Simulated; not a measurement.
# GeH4S + H2: a complex and its separated parts

Aim: how far the complex at one end of a reaction step lies below its separated, relaxed parts, level by level.

Computed with an electronic-structure code, Gaussian basis. Level: PBE0-D4/def2-TZVP structures, single points in def2-TZVPP, no counterpoise correction.

Levels: SPW92, PBE-D4, BLYP-D4, r2SCAN-D4, B97M-V, PBE0-D4, B3LYP-D4, r2SCAN0-D4, BHLYP-D4, CAM-B3LYP-D4, wB97X-V, wB97M-V, B2PLYP, PBE-QIDH, RPA on PBE, Hartree-Fock, MP2, CCSD, CCSD(T).

Correlated methods freeze the cores. Filled d shells of the heavier atoms are correlated. B3LYP uses VWN-RPA correlation. B2PLYP carries no dispersion term here.

79 further runs of the same task are left out: 1 that didn't finish, 78 set aside as unsound or not needed.

## Step 1: Starting geometry

The complex: 8 atoms, charge 0, spin multiplicity 1.

Atoms are counted from 1 here; the program's logs count them from 0.

Bond lengths: Ge1–H3 1.536 Å, Ge1–H4 1.536 Å, Ge1–H5 1.532 Å, Ge1–S7 2.225 Å, H2–H6 0.748 Å, S7–H8 1.343 Å. Angles: H3–Ge1–H4 110.0°, H3–Ge1–H5 110.8°, H3–Ge1–S7 110.3°, H4–Ge1–H5 110.7°, H4–Ge1–S7 110.3°, H5–Ge1–S7 104.8°, Ge1–S7–H8 94.6°.

Geometry (Å):

```xyz
8
charge 0, multiplicity 1
Ge   -1.10140   -0.03905    0.24338
H     2.31485   -1.44701   -1.14482
H    -0.82242   -0.33665   -1.23731
H    -2.42788    0.72312    0.38461
H    -1.13208   -1.33462    1.06125
H     2.16574   -0.87860   -0.68229
S     0.56592    1.14632    1.11960
H     0.43737    2.16660    0.25568
```

Its parts: GeH4S holds atoms 1, 3, 4, 5, 7, 8; H2 holds atoms 2, 6. Each part counts its atoms afresh in its own runs.

## Step 2: Relaxing GeH4S alone

Contents of relax-a/in.yaml:

```yaml
crystal:
  periodic: [false, false, false]
  atoms:
    - {symbol: Ge, position_ang: [-1.101396, -0.039051, 0.243378]}
    - {symbol: H, position_ang: [-0.822420, -0.336654, -1.237307]}
    - {symbol: H, position_ang: [-2.427881, 0.723121, 0.384615]}
    - {symbol: H, position_ang: [-1.132084, -1.334620, 1.061249]}
    - {symbol: S, position_ang: [0.565923, 1.146316, 1.119600]}
    - {symbol: H, position_ang: [0.437372, 2.166597, 0.255679]}
basis:
  gaussian: {orbitals: def2-TZVP}
hamiltonian: {xc: pbe0, dispersion: d4}
relax: {f_tol: 0.005, max_steps: 200}
```

On the command line:

```bash
$ dft run in.yaml --threads 2 --pin off --events-out ev --progress --plain --max-ram 4352MiB
```

The runs that follow: Relaxing H2 alone; SPW92/def2-TZVPP; PBE-D4/def2-TZVPP; BLYP-D4/def2-TZVPP; r2SCAN-D4/def2-TZVPP; B97M-V/def2-TZVPP; PBE0-D4/def2-TZVPP; B3LYP-D4/def2-TZVPP; r2SCAN0-D4/def2-TZVPP; BHLYP-D4/def2-TZVPP; CAM-B3LYP-D4/def2-TZVPP; wB97X-V/def2-TZVPP; wB97M-V/def2-TZVPP; B2PLYP/def2-TZVPP; PBE-QIDH/def2-TZVPP; RPA on PBE/def2-TZVPP; CCSD(T)/def2-TZVPP; Vibrations of GeH4S; Vibrations of H2.

What does the calculation give? Wanted: complex less parts, CCSD(T)/def2-TZVPP; with zero-point energy; largest T1 diagnostic.

The runs gave:

| quantity | value |
| --- | --- |
| complex less parts, CCSD(T)/def2-TZVPP | -0.56 kcal/mol |
| with zero-point energy | +0.46 kcal/mol |
| largest T1 diagnostic | 0.011 |

**Reading.** At CCSD(T) the complex lies 0.56 kcal/mol below its parts. Among the functionals r2SCAN-D4 lands nearest to CCSD(T) (+0.05 kcal/mol) and SPW92 farthest (-1.09 kcal/mol). By rung, the mean size of the error is: LDA 1.09, GGA 0.29, meta-GGA 0.12, hybrid 0.19, range-separated hybrid 0.19, double hybrid 0.20 kcal/mol. PBE-D4 gives a relative energy 0.50 kcal/mol too low, an error of 89 % of the reference. No counterpoise was applied, and triple zeta lacks some correlation, so the CCSD(T) reference has a basis error of its own, and close matches with it are partly luck.

Timing: 136 of the runs behind this (inputs of 2 to 8 atoms) took 0.1 to 62 s of wall time each (median 2 s), on 2 threads (processor not recorded). For example: BLYP-D4/def2-TZVPP (7 runs, 2 to 8 atoms), 0.1 to 1.7 s each; PBE0-D4/def2-TZVPP (7 runs, 2 to 8 atoms), 0.1 to 2.4 s each; CAM-B3LYP-D4/def2-TZVPP (7 runs, 2 to 8 atoms), 0.1 to 2.6 s each; r2SCAN0-D4/def2-TZVPP (7 runs, 2 to 8 atoms), 0.3 to 4.5 s each; wB97M-V/def2-TZVPP (7 runs, 2 to 8 atoms), 0.2 to 8 s each; PBE0-D4/def2-TZVP (2 runs, 8 atoms), 27 to 45 s each. The times give a sense of scale, and aren't a controlled comparison. The program was a development build.
